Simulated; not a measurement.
# Rh: which structure is lowest, part 2 of 2

Which of 2 starting structures gives the lowest energy for Rh? Each is relaxed alike.

DFT r2SCAN, scalar-relativistic, plane waves, PAW. Earlier steps stand in the parts before.

## 6. Quick check of gap, pressure and forces (candidate B)

input.yaml

```yaml
crystal:
  lattice:
    - [2.4346469703, 0.0, 0.0]
    - [0.0, 2.4346469703, 0.0]
    - [0.0, 0.0, 2.4346469703]
  atoms:
    - { symbol: Rh, position: [0.0, 0.0, 0.0] }
basis:
  ecutwfc: 500
kpoints:
  mp_grid: { grid: [8, 8, 8] }
hamiltonian:
  xc: r2scan
scf:
  occupations: { method: gaussian, width: 0.1 }
  lower_state_search: "off"
output:
  forces: true
  stress: true
  eigenvalues: true
```

The program printed (excerpt; [...] marks lines left out):

```text
[...]
SCF converged after 8 iterations
Free energy (F): -6414.427203 eV
[...]
E sigma→0 (E₀):  -6414.422803 eV
Entropy (-TS):   -0.008800 eV (-8.800 meV/atom)
Fermi energy:    21.155650 eV
[...]
--- Forces (eV/Å), atoms counted from 1 ---
  atom   1  Rh    -0.00000000     0.00000000     0.00000000
[...]
--- Stress (GPa, compression-positive) ---
       23.152865       0.000000      -0.000000
        0.000000      23.152865       0.000000
       -0.000000       0.000000      23.152865
  P = ⅓ Tr σ = 23.1529 GPa (231.529 kbar)
--- Band table (eV; the first three rows and the last of 35) ---
  k-point 0: bands = ["-60.0013", "-26.5211", "-26.5211", "-26.5211", "13.4736", "14.8130", "14.8130", "21.9781", "21.9781", "21.9781", "39.4949", "39.4949", "39.4949"]
[...]
```

Wall time 1.4 s (1 thread of an Arm CPU, shared host); peak memory 0.33 GiB.

From the probe: pressure 23.2 GPa, largest force 0.00 eV/Å, gap on this mesh none (metal). With stress or forces this large, a rough relaxation on a coarse mesh goes ahead of the careful one.

## 7. A loose first relaxation (candidate B)

Changes to input.yaml since step 6:

```diff
@@ -20 +20,6 @@
   eigenvalues: true
+relax:
+  adjacent_minimum: "off"
+  f_tol: 0.04
+  max_steps: 70
+  cell: { stress_tol: 0.4 }
```

The program printed:

```text
Warning: RAYON_NUM_THREADS=1 ignored (pool sized by the plan → 1); use --threads N
[... 9 set-up lines as earlier in the session ...]
Crystal: 1 atoms, lattice volume = 14.431 Å³
Basis set: ecut = 500 eV, 365 PW (Γ), exchange–correlation on 72×72×72 points (64 copies of the dense FFT grid, shifted against one another)
Bands: 13, of which v1, the nominal top of the filled ones, is band 9 counted from 1 (8 counted from 0)
[... 1 set-up line as earlier in the session ...]
Space group: Pm-3m (ITA 221), of the structure as read, at distance tolerance 2.4e-5 Å
k-points: 35 of 512
[... 7 set-up lines as earlier in the session ...]
SCF iter   1: F=-6414.424884 eV  HF=-6414.407447 eV  |F-HF|=1.74e-2  |Δ(HF+E_count)|=         —  Δρ=1.48e-2  dr2=1.27e-2  dr2_τ=9.74e-3  ethr=1.77e-3  ⟨swp⟩=5.3  Hψ=2702  notcnv=0
preconditioner: auto → none  [metal: Δε(μ)=0.038 eV  Ē_g=14.590 eV  σ=0.100 eV  W_gap=0.20  n_scr=6 (ndim 8)  ℏωp=29.3 eV  f_vac=0.000  D(μ)=1.75/eV (n_scr^D=26)  sad-step TF]
SCF iter   2: F=-6414.425607 eV  HF=-6414.427305 eV  |F-HF|=1.70e-3  |Δ(HF+E_count)|=   1.99e-2  Δρ=1.04e-2  dr2=8.89e-3  dr2_τ=5.05e-4  ethr=7.46e-5  ⟨swp⟩=2.2  Hψ=1008  notcnv=0  defer=15
SCF iter   3: F=-6414.425346 eV  HF=-6414.428195 eV  |F-HF|=2.85e-3  |Δ(HF+E_count)|=   8.90e-4  Δρ=5.78e-3  dr2=3.72e-3  dr2_τ=6.43e-4  ethr=5.23e-5  ⟨swp⟩=2.2  Hψ=900  notcnv=0  defer=15
SCF iter   4: F=-6414.427030 eV  HF=-6414.427240 eV  |F-HF|=2.10e-4  |Δ(HF+E_count)|=   9.55e-4  Δρ=2.18e-3  dr2=4.74e-4  dr2_τ=5.05e-5  ethr=2.19e-5  ⟨swp⟩=2.1  Hψ=745  notcnv=0  defer=15
SCF iter   5: F=-6414.427196 eV  HF=-6414.427200 eV  |F-HF|=4.47e-6  |Δ(HF+E_count)|=   3.98e-5  Δρ=4.55e-4  dr2=3.05e-5  dr2_τ=1.56e-6  ethr=2.79e-6  ⟨swp⟩=2.1  Hψ=735  notcnv=0  defer=15
SCF iter   6: F=-6414.427202 eV  HF=-6414.427203 eV  |F-HF|=1.34e-6  |Δ(HF+E_count)|=   2.55e-6  Δρ=1.73e-4  dr2=4.14e-6  dr2_τ=1.02e-7  ethr=1.80e-7  ⟨swp⟩=2.3  Hψ=578  notcnv=0  defer=15
SCF iter   7: F=-6414.427203 eV  HF=-6414.427203 eV  |F-HF|=1.36e-7  |Δ(HF+E_count)|=   1.29e-7  Δρ=5.32e-5  dr2=3.87e-7  dr2_τ=1.06e-8  ethr=2.43e-8  ⟨swp⟩=2.2  Hψ=554  notcnv=0  defer=15
SCF iter   8: F=-6414.427203 eV  HF=-6414.427203 eV  |F-HF|=3.72e-9  |Δ(HF+E_count)|=  1.52e-10  Δρ=9.26e-6  dr2=1.16e-8  dr2_τ=3.37e-10  ethr=5.88e-10  ⟨swp⟩=6.1  Hψ=2008  notcnv=0
SCF 1 converged in 8 iterations: F = -6414.427203 eV  dr2 = 1.16e-8
relax step   1: F+E_penalty+E_count = -6414.42720307 eV  Δ(F+E_penalty+E_count) = +0.000e0 eV  max|allowed force component| = 0.000e0 eV/Å  Δτ_max = 0.0000 Å  P = +23.153 GPa  Ω = 14.431 Å³  (8 SCF iters, dr2 threshold 1.00e-7 eV, accepted)
Crystal: 1 atoms, lattice volume = 16.216 Å³
Basis set: ecut = 500 eV, 437 PW (Γ), exchange–correlation on 72×72×72 points (64 copies of the dense FFT grid, shifted against one another)
[... 2 set-up lines as earlier in the session ...]
iter 1 solved again at ethr=3.76e-4 eV; its pass at ethr=3.10e-3 eV (dr2=6.39e-2 eV) is discarded
SCF iter   1: F=-6414.447498 eV  HF=-6414.130464 eV  |F-HF|=3.17e-1  |Δ(HF+E_count)|=         —  Δρ=2.00e-2  dr2=6.46e-2  dr2_τ=4.39e-1  ethr=3.76e-4  ⟨swp⟩=1.0  Hψ=3493  notcnv=0
preconditioner: auto → none  [insulator: Δε(μ)=0.111 eV  Ē_g=13.198 eV  σ=0.100 eV  W_gap=0.52  n_scr=6 (ndim 8)  ℏωp=27.7 eV  f_vac=0.000  D(μ)=1.44/eV (n_scr^D=18)  ε∞_Penn≈5.4]
SCF iter   2: F=-6414.470648 eV  HF=-6414.532717 eV  |F-HF|=6.21e-2  |Δ(HF+E_count)|=   4.02e-1  Δρ=2.29e-2  dr2=7.91e-2  dr2_τ=8.61e-3  ethr=3.76e-4  ⟨swp⟩=2.0  Hψ=1024  notcnv=0
SCF iter   3: F=-6414.507359 eV  HF=-6414.514573 eV  |F-HF|=7.21e-3  |Δ(HF+E_count)|=   1.81e-2  Δρ=8.55e-3  dr2=9.85e-3  dr2_τ=6.25e-4  ethr=3.76e-4  ⟨swp⟩=2.1  Hψ=931  notcnv=0  defer=2
SCF iter   4: F=-6414.510971 eV  HF=-6414.512960 eV  |F-HF|=1.99e-3  |Δ(HF+E_count)|=   1.61e-3  Δρ=4.22e-3  dr2=2.62e-3  dr2_τ=1.60e-4  ethr=5.80e-5  ⟨swp⟩=2.2  Hψ=945  notcnv=0  defer=4
SCF iter   5: F=-6414.511966 eV  HF=-6414.512445 eV  |F-HF|=4.79e-4  |Δ(HF+E_count)|=   5.15e-4  Δρ=2.11e-3  dr2=6.60e-4  dr2_τ=2.47e-5  ethr=1.54e-5  ⟨swp⟩=1.1  Hψ=621  notcnv=0  defer=4
SCF iter   6: F=-6414.512234 eV  HF=-6414.512310 eV  |F-HF|=7.60e-5  |Δ(HF+E_count)|=   1.35e-4  Δρ=8.35e-4  dr2=1.05e-4  dr2_τ=4.52e-6  ethr=3.88e-6  ⟨swp⟩=1.8  Hψ=689  notcnv=0  defer=4
SCF iter   7: F=-6414.512278 eV  HF=-6414.512288 eV  |F-HF|=9.79e-6  |Δ(HF+E_count)|=   2.26e-5  Δρ=3.00e-4  dr2=1.34e-5  dr2_τ=6.29e-7  ethr=6.15e-7  ⟨swp⟩=2.0  Hψ=724  notcnv=0  defer=4
SCF iter   8: F=-6414.512290 eV  HF=-6414.512291 eV  |F-HF|=9.71e-8  |Δ(HF+E_count)|=   2.87e-6  Δρ=3.13e-5  dr2=1.37e-7  dr2_τ=6.02e-9  ethr=7.88e-8  ⟨swp⟩=2.6  Hψ=650  notcnv=0  defer=4
SCF iter   9: F=-6414.512290 eV  HF=-6414.512290 eV  |F-HF|=9.04e-9  |Δ(HF+E_count)|=   2.34e-8  Δρ=8.94e-6  dr2=1.26e-8  dr2_τ=8.88e-10  ethr=5.88e-10  ⟨swp⟩=5.6  Hψ=2129  notcnv=0
SCF 2 converged in 9 iterations: F = -6414.512290 eV  dr2 = 1.26e-8
relax step   2: F+E_penalty+E_count = -6414.51229048 eV  Δ(F+E_penalty+E_count) = -8.509e-2 eV  max|allowed force component| = 0.000e0 eV/Å  Δτ_max = 0.0000 Å  P = -4.682 GPa  Ω = 16.216 Å³  energy of the carried Pulay correction = -4.872e-4 eV  (9 SCF iters, dr2 threshold 1.00e-7 eV, accepted)
Crystal: 1 atoms, lattice volume = 15.886 Å³
iter 1 solved again at ethr=1.49e-5 eV; its pass at ethr=3.10e-3 eV (dr2=2.53e-3 eV) is discarded
SCF iter   1: F=-6414.515840 eV  HF=-6414.504480 eV  |F-HF|=1.14e-2  |Δ(HF+E_count)|=         —  Δρ=3.82e-3  dr2=2.37e-3  dr2_τ=1.23e-2  ethr=1.49e-5  ⟨swp⟩=1.1  Hψ=3364  notcnv=0
preconditioner: auto → none  [metal: Δε(μ)=0.064 eV  Ē_g=13.497 eV  σ=0.100 eV  W_gap=0.35  n_scr=6 (ndim 8)  ℏωp=27.9 eV  f_vac=0.000  D(μ)=2.16/eV (n_scr^D=26)]
SCF iter   2: F=-6414.516819 eV  HF=-6414.518832 eV  |F-HF|=2.01e-3  |Δ(HF+E_count)|=   1.44e-2  Δρ=4.12e-3  dr2=2.60e-3  dr2_τ=2.64e-4  ethr=1.39e-5  ⟨swp⟩=2.1  Hψ=844  notcnv=0
SCF iter   3: F=-6414.517972 eV  HF=-6414.518196 eV  |F-HF|=2.25e-4  |Δ(HF+E_count)|=   6.35e-4  Δρ=1.45e-3  dr2=3.15e-4  dr2_τ=1.83e-5  ethr=1.39e-5  ⟨swp⟩=2.0  Hψ=727  notcnv=0
SCF iter   4: F=-6414.518119 eV  HF=-6414.518121 eV  |F-HF|=2.51e-6  |Δ(HF+E_count)|=   7.54e-5  Δρ=1.81e-4  dr2=4.69e-6  dr2_τ=2.83e-7  ethr=1.85e-6  ⟨swp⟩=2.3  Hψ=772  notcnv=0
SCF iter   5: F=-6414.518124 eV  HF=-6414.518126 eV  |F-HF|=1.77e-6  |Δ(HF+E_count)|=   4.63e-6  Δρ=1.27e-4  dr2=2.62e-6  dr2_τ=1.03e-7  ethr=2.76e-8  ⟨swp⟩=1.2  Hψ=477  notcnv=0
SCF iter   6: F=-6414.518125 eV  HF=-6414.518125 eV  |F-HF|=6.90e-7  |Δ(HF+E_count)|=   3.44e-7  Δρ=7.86e-5  dr2=1.01e-6  dr2_τ=4.11e-8  ethr=1.54e-8  ⟨swp⟩=1.0  Hψ=455  notcnv=0
SCF iter   7: F=-6414.518125 eV  HF=-6414.518125 eV  |F-HF|=4.91e-8  |Δ(HF+E_count)|=   2.19e-7  Δρ=2.10e-5  dr2=7.22e-8  dr2_τ=2.74e-9  ethr=5.88e-10  ⟨swp⟩=3.0  Hψ=1620  notcnv=0
SCF 3 converged in 7 iterations: F = -6414.518125 eV  dr2 = 7.22e-8
relax step   3: F+E_penalty+E_count = -6414.51812509 eV  Δ(F+E_penalty+E_count) = -5.835e-3 eV  max|allowed force component| = 0.000e0 eV/Å  Δτ_max = 0.0000 Å  P = -0.817 GPa  Ω = 15.886 Å³  energy of the carried Pulay correction = -4.013e-4 eV  (7 SCF iters, dr2 threshold 1.00e-7 eV, accepted)
Crystal: 1 atoms, lattice volume = 15.818 Å³
Basis set: ecut = 500 eV, 389 PW (Γ), exchange–correlation on 72×72×72 points (64 copies of the dense FFT grid, shifted against one another)
iter 1 solved again at ethr=6.82e-7 eV; its pass at ethr=3.10e-3 eV (dr2=1.16e-4 eV) is discarded
SCF iter   1: F=-6414.518199 eV  HF=-6414.517712 eV  |F-HF|=4.87e-4  |Δ(HF+E_count)|=         —  Δρ=8.36e-4  dr2=1.13e-4  dr2_τ=5.39e-4  ethr=6.82e-7  ⟨swp⟩=2.1  Hψ=3229  notcnv=0
preconditioner: auto → none  [metal: Δε(μ)=0.085 eV  Ē_g=13.528 eV  σ=0.100 eV  W_gap=0.45  n_scr=6 (ndim 8)  ℏωp=28.0 eV  f_vac=0.000  D(μ)=2.07/eV (n_scr^D=26)]
SCF iter   2: F=-6414.518245 eV  HF=-6414.518341 eV  |F-HF|=9.56e-5  |Δ(HF+E_count)|=   6.29e-4  Δρ=9.01e-4  dr2=1.23e-4  dr2_τ=1.27e-5  ethr=6.62e-7  ⟨swp⟩=2.1  Hψ=845  notcnv=0
SCF iter   3: F=-6414.518299 eV  HF=-6414.518309 eV  |F-HF|=1.01e-5  |Δ(HF+E_count)|=   3.19e-5  Δρ=3.10e-4  dr2=1.40e-5  dr2_τ=8.41e-7  ethr=6.62e-7  ⟨swp⟩=2.0  Hψ=727  notcnv=0
SCF iter   4: F=-6414.518309 eV  HF=-6414.518309 eV  |F-HF|=3.13e-7  |Δ(HF+E_count)|=   9.35e-8  Δρ=5.60e-5  dr2=4.83e-7  dr2_τ=2.35e-8  ethr=8.26e-8  ⟨swp⟩=2.3  Hψ=645  notcnv=0
SCF iter   5: F=-6414.518309 eV  HF=-6414.518309 eV  |F-HF|=1.26e-7  |Δ(HF+E_count)|=   3.13e-8  Δρ=3.40e-5  dr2=1.86e-7  dr2_τ=7.27e-9  ethr=5.88e-10  ⟨swp⟩=5.0  Hψ=2033  notcnv=0
SCF iter   6: F=-6414.518309 eV  HF=-6414.518309 eV  |F-HF|=3.96e-8  |Δ(HF+E_count)|=   2.75e-8  Δρ=1.90e-5  dr2=5.79e-8  dr2_τ=2.25e-9  ethr=5.88e-10  ⟨swp⟩=4.1  Hψ=1509  notcnv=0
SCF 4 converged in 6 iterations: F = -6414.518309 eV  dr2 = 5.79e-8
relax step   4: F+E_penalty+E_count = -6414.51830882 eV  Δ(F+E_penalty+E_count) = -1.837e-4 eV  max|allowed force component| = 0.000e0 eV/Å  Δτ_max = 0.0000 Å  P = +0.039 GPa  Ω = 15.818 Å³  energy of the carried Pulay correction = -3.834e-4 eV  (6 SCF iters, dr2 threshold 1.00e-7 eV, accepted)
Basis set: ecut = 500 eV, 389 PW (Γ), exchange–correlation on 80×80×80 points (64 copies of the dense FFT grid, shifted against one another)
Initial wavefunctions: pseudopotential atomic-orbital guess (no wavefunctions were taken with the density)
iter 1 solved again at ethr=5.51e-8 eV; its pass at ethr=3.10e-3 eV (dr2=9.37e-6 eV) is discarded
SCF iter   1: F=-6414.518762 eV  HF=-6414.516810 eV  |F-HF|=1.95e-3  |Δ(HF+E_count)|=         —  Δρ=1.60e-3  dr2=8.37e-6  dr2_τ=9.25e-6  ethr=5.51e-8  ⟨swp⟩=2.9  Hψ=4080  notcnv=0
preconditioner: auto → none  [metal: Δε(μ)=0.091 eV  Ē_g=13.525 eV  σ=0.100 eV  W_gap=0.48  n_scr=6 (ndim 8)  ℏωp=28.0 eV  f_vac=0.000  D(μ)=2.04/eV (n_scr^D=26)]
SCF iter   2: F=-6414.518771 eV  HF=-6414.518097 eV  |F-HF|=6.75e-4  |Δ(HF+E_count)|=   1.29e-3  Δρ=8.00e-4  dr2=2.62e-6  dr2_τ=7.07e-5  ethr=4.92e-8  ⟨swp⟩=2.0  Hψ=745  notcnv=0
SCF iter   3: F=-6414.518771 eV  HF=-6414.518750 eV  |F-HF|=2.05e-5  |Δ(HF+E_count)|=   6.53e-4  Δρ=2.03e-4  dr2=3.35e-6  dr2_τ=2.58e-6  ethr=1.54e-8  ⟨swp⟩=2.0  Hψ=750  notcnv=0
SCF iter   4: F=-6414.518770 eV  HF=-6414.518769 eV  |F-HF|=9.21e-7  |Δ(HF+E_count)|=   1.94e-5  Δρ=5.10e-5  dr2=3.15e-7  dr2_τ=8.47e-8  ethr=1.54e-8  ⟨swp⟩=2.0  Hψ=745  notcnv=0
SCF iter   5: F=-6414.518769 eV  HF=-6414.518769 eV  |F-HF|=1.40e-7  |Δ(HF+E_count)|=   2.93e-7  Δρ=1.73e-5  dr2=2.98e-8  dr2_τ=8.95e-9  ethr=1.85e-9  ⟨swp⟩=2.0  Hψ=604  notcnv=0
SCF iter   6: F=-6414.518769 eV  HF=-6414.518769 eV  |F-HF|=2.32e-10  |Δ(HF+E_count)|=   1.61e-7  Δρ=1.04e-6  dr2=5.81e-11  dr2_τ=1.10e-11  ethr=3.76e-12  ⟨swp⟩=3.0  Hψ=1803  notcnv=0
SCF 5 converged in 6 iterations: F = -6414.518769 eV  dr2 = 5.81e-11
relax step   5: F+E_penalty+E_count = -6414.51876937 eV  Δ(F+E_penalty+E_count) = -4.605e-4 eV  max|allowed force component| = 0.000e0 eV/Å  Δτ_max = 0.0000 Å  P = +0.058 GPa  Ω = 15.818 Å³  stress off target by 5.77e-2 GPa  SCF on the basis re-selected at this cell (its energy is not comparable with the rows above)  (6 SCF iters)
basis re-selected at this cell: Δ(F+E_penalty+E_count) = -4.605e-4 eV, ΔP = +0.018 GPa vs the last step (what re-selecting the basis moved, of the pressure what is left beyond the Pulay correction that the steps carried, after the strain that the cell walked since its last selection, with what the two solves' SCF thresholds leave and, on support functions, any second-order correction that the steps lacked; it is no measure of the basis error at this ecutwfc). The dense FFT grid was sized anew with the basis: this SCF ran on 20×20×20 points, the steps before it on 18×18×18, so part of this shift can come from that change (see relax.cell in the input reference). This SCF's stress stands 5.77e-2 GPa from its target on what of the cell is left free (relax.cell.stress_tol is 4.00e-1 GPa) and its largest allowed force component is 0.00e0 eV/Å (relax.f_tol is 4.00e-2 eV/Å): within both
SCF converged after 6 iterations
Free energy (F): -6414.518769 eV
Harris-Foulkes:  -6414.518769 eV  (|F-HF|=2.32e-10)
Internal energy: -6414.508553 eV  (E = F + TS)
E sigma→0 (E₀):  -6414.513661 eV
Entropy (-TS):   -0.010216 eV (-10.216 meV/atom)
Fermi energy:    18.761427 eV
--- Per-component energies (eV) ---
  E_band       = -156.078335
  E_kinetic    = 574.059596
  E_local      = -1826.633997  (includes V_loc(G=0)·N_el)
  E_nonlocal   = 358.668957
  E_hartree    = 653.251710
  E_xc         = -215.968576
  E_vxc        = -312.779829  (∫ρ·V_xc dr)
  E_paw        = -3605.669233  (= ΣΔE_a)
  E_vpaw       = -277.060963  (= ΣTr[D̂ρ^β])
  E_aug_tail   = 0.000673  (compensation charges beyond the density's cutoff)
  E_vtau       = 21.164040  (kinetic-family band-sum trace: ∫τ·v_τ [+ j·A + Jᵃ·Aᵃ] dr)
  E_ewald      = -2351.847724
  E_core_change = -0.369959  (= ΣΔE_core)
  E_smearing   = -0.010216  (= −TS)
  E_closure    = -0.000000  (closes the sum)
  Σ components = -6414.518769   (vs F -6414.518769, Δ=0.00e0)
--- Forces (eV/Å), atoms counted from 1 ---
  atom   1  Rh     0.00000000     0.00000000    -0.00000000
  max |Σ_I F_I| component: 2.47e-32 eV/Å
--- Stress (GPa, compression-positive) ---
        0.057741      -0.000000       0.000000
       -0.000000       0.057741      -0.000000
        0.000000      -0.000000       0.057741
  P = ⅓ Tr σ = 0.0577 GPa (0.577 kbar)
--- Band table (eV; the first three rows and the last of 35) ---
  k-point 0: bands = ["-62.0900", "-28.7530", "-28.7530", "-28.7530", "11.7048", "13.1855", "13.1855", "19.4484", "19.4484", "19.4484", "36.3873", "36.3873", "36.3873"]
  k-point 1: bands = ["-62.0759", "-28.8761", "-28.7427", "-28.7427", "12.1432", "13.2772", "13.6577", "19.0570", "19.0570", "19.4799", "33.8629", "37.1906", "37.1906"]
  k-point 2: bands = ["-62.0417", "-29.1675", "-28.7177", "-28.7177", "13.0097", "13.5064", "15.2430", "18.2081", "18.2081", "19.5566", "30.0349", "39.1913", "39.1913"]
  k-point 34: bands = ["-61.8067", "-29.3701", "-29.3701", "-29.3701", "13.8780", "13.8780", "13.8780", "21.3207", "21.3207", "29.4874", "31.6110", "31.6110", "31.6110"]
--- Relaxed structure (4 steps of the walk, 4 accepted, 1 SCFs on fresh bases) ---
  F+E_penalty+E_count = -6414.51876937 eV   max|allowed force component| = 0.000e0 eV/Å   (the final SCF, on the basis selected at the relaxed cell)
  cell:  # Å, volume = 15.8178 Å³
    - [2.5102404318474028, 1.4765462906968807e-33, 1.0271626370065257e-33]
    - [1.3481509610710651e-33, 2.5102404318474023, -1.6049416203226965e-35]
    - [3.851859888774472e-34, 1.6049416203226965e-35, 2.5102404318474023]
  atoms:
    - { symbol: Rh, position: [0.0, 0.0, 0.0] }
```

Run time: 6.6 s. Hardware: 1 thread of an Arm CPU, shared host; peak memory 0.35 GiB.

Step by step:

```csv
step,energy from step 1 (eV/cell),largest force component (eV/Å),pressure (GPa),volume (Å³)
1,0.0000,0.0000,23.15,14.43
2,-0.0851,0.0000,-4.68,16.22
3,-0.0909,0.0000,-0.82,15.89
4,-0.0911,0.0000,0.04,15.82
5,-0.0916,0.0000,0.06,15.82
```

Step 1 is the start. Step 5 repeats the geometry before it on a plane-wave basis chosen anew for that cell, so its energy need not be comparable with the rows above.

|  | before | after | change |
| --- | --- | --- | --- |
| a (Å) | 2.435 | 2.510 | +3.1 % |
| b (Å) | 2.435 | 2.510 | +3.1 % |
| c (Å) | 2.435 | 2.510 | +3.1 % |
| volume (Å³/atom) | 14.43 | 15.82 | +9.6 % |
| shortest distance (Å) | 2.435 | 2.510 | +3.1 % |
| space group (0.01 Å) | Pm-3m | Pm-3m | same |

The run keeps the 48 symmetry operations of the start, so it could not have lowered the symmetry.

## 8. The relaxation (candidate B)

input.yaml

```yaml
crystal:
  lattice:
    - [2.5102404318, 0.0, 0.0]
    - [0.0, 2.5102404318, 0.0]
    - [0.0, 0.0, 2.5102404318]
  atoms:
    - { symbol: Rh, position: [0.0, 0.0, 0.0] }
basis:
  ecutwfc: 500
kpoints:
  mp_grid: { grid: [22, 22, 22] }
hamiltonian:
  xc: r2scan
scf:
  occupations: { method: gaussian, width: 0.1 }
output:
  forces: true
  stress: true
  eigenvalues: true
relax:
  adjacent_minimum: "off"
  f_tol: 0.01
  max_steps: 80
  cell: { stress_tol: 0.05 }
```

The program printed (excerpt; [...] marks lines left out):

```text
Warning: RAYON_NUM_THREADS=1 ignored (pool sized by the plan → 1); use --threads N
[...]
[... 3 set-up lines as earlier in the session ...]
[...]
Crystal: 1 atoms, lattice volume = 15.818 Å³
Basis set: ecut = 500 eV, 389 PW (Γ), exchange–correlation on 80×80×80 points (64 copies of the dense FFT grid, shifted against one another)
Bands: 13, of which v1, the nominal top of the filled ones, is band 9 counted from 1 (8 counted from 0)
[... 1 set-up line as earlier in the session ...]
Space group: Pm-3m (ITA 221), of the structure as read, at distance tolerance 2.5e-5 Å
k-points: 364 of 10648
[...]
SCF iter   1: F=—  HF=-6414.466240 eV  |F-HF|=—  |Δ(HF+E_count)|=         —  Δρ=1.27e-2  dr2=1.67e-2  dr2_τ=5.33e-3  ethr=1.77e-3  ⟨swp⟩=5.3  Hψ=26327  notcnv=0
[...]
Fermi energy:    18.578228 eV
[...]
--- Forces (eV/Å), atoms counted from 1 ---
  atom   1  Rh    -0.00000000     0.00000000    -0.00000000
[...]
--- Stress (GPa, compression-positive) ---
       -0.001089      -0.000000      -0.000000
       -0.000000      -0.001089      -0.000000
       -0.000000      -0.000000      -0.001089
  P = ⅓ Tr σ = -0.0011 GPa (-0.011 kbar)
--- Band table (eV; the first three rows and the last of 364) ---
  k-point 0: bands = ["-62.1685", "-28.8324", "-28.8324", "-28.8324", "11.6470", "13.1244", "13.1244", "19.3729", "19.3729", "19.3729", "36.3109", "36.3109", "36.3109"]
[...]
--- Relaxed structure (3 steps of the walk, 3 accepted, 1 SCFs on fresh bases) ---
  F+E_penalty+E_count = -6414.47942628 eV   max|allowed force component| = 0.000e0 eV/Å   (the final SCF, on the basis selected at the relaxed cell)
  cell:  # Å, volume = 15.8569 Å³
    - [2.5123052330572135, -5.135813185032629e-34, 6.419766481290786e-35]
    - [-5.135813185032629e-34, 2.5123052330572135, 0.0]
    - [0.0, 0.0, 2.5123052330572135]
  atoms:
    - { symbol: Rh, position: [0.0, 0.0, 0.0] }
```

Run time: 35 s. Hardware: 1 thread of an Arm CPU, shared host; peak memory 0.46 GiB.

The steps of the relaxation:

```csv
step,energy from step 1 (eV/cell),largest force component (eV/Å),pressure (GPa),volume (Å³)
1,0.0000,0.0000,0.50,15.82
2,0.0000,0.0000,-0.22,15.87
3,-0.0001,0.0000,0.00,15.86
4,-0.0001,0.0000,0.00,15.86
```

Step 1 is the start. Step 4 repeats the geometry before it on a plane-wave basis chosen anew for that cell, so its energy need not be comparable with the rows above.

|  | before | after | change |
| --- | --- | --- | --- |
| a (Å) | 2.510 | 2.512 | +0.1 % |
| b (Å) | 2.510 | 2.512 | +0.1 % |
| c (Å) | 2.510 | 2.512 | +0.1 % |
| volume (Å³/atom) | 15.82 | 15.86 | +0.2 % |
| shortest distance (Å) | 2.510 | 2.512 | +0.1 % |
| space group (0.01 Å) | Pm-3m | Pm-3m | same |

The run keeps the 48 symmetry operations of the start, so it could not have lowered the symmetry.

## 9. What came out

The summary covers parts 1 to 2. Changes of volume or cell count from the first structure of part 1.

| candidate | start | space group at the end | atoms | volume (Å³/atom) | energy above the lowest (meV/atom) | gap on the mesh (eV) |
| --- | --- | --- | --- | --- | --- | --- |
| A | alpha-mercury type (R-3m, No. 166) | Fm-3m | 1 | 13.72 | 0.0 | 0.00 |
| B | simple cubic type (Pm-3m, No. 221) | Pm-3m | 1 | 15.86 | 798.4 | 0.00 |

**Reading.** The lowest is A, in Fm-3m; B follows 798 meV/atom higher. Other structures, not tried here, may lie lower. Candidate A ended in another space group than at the start: R-3m to Fm-3m.
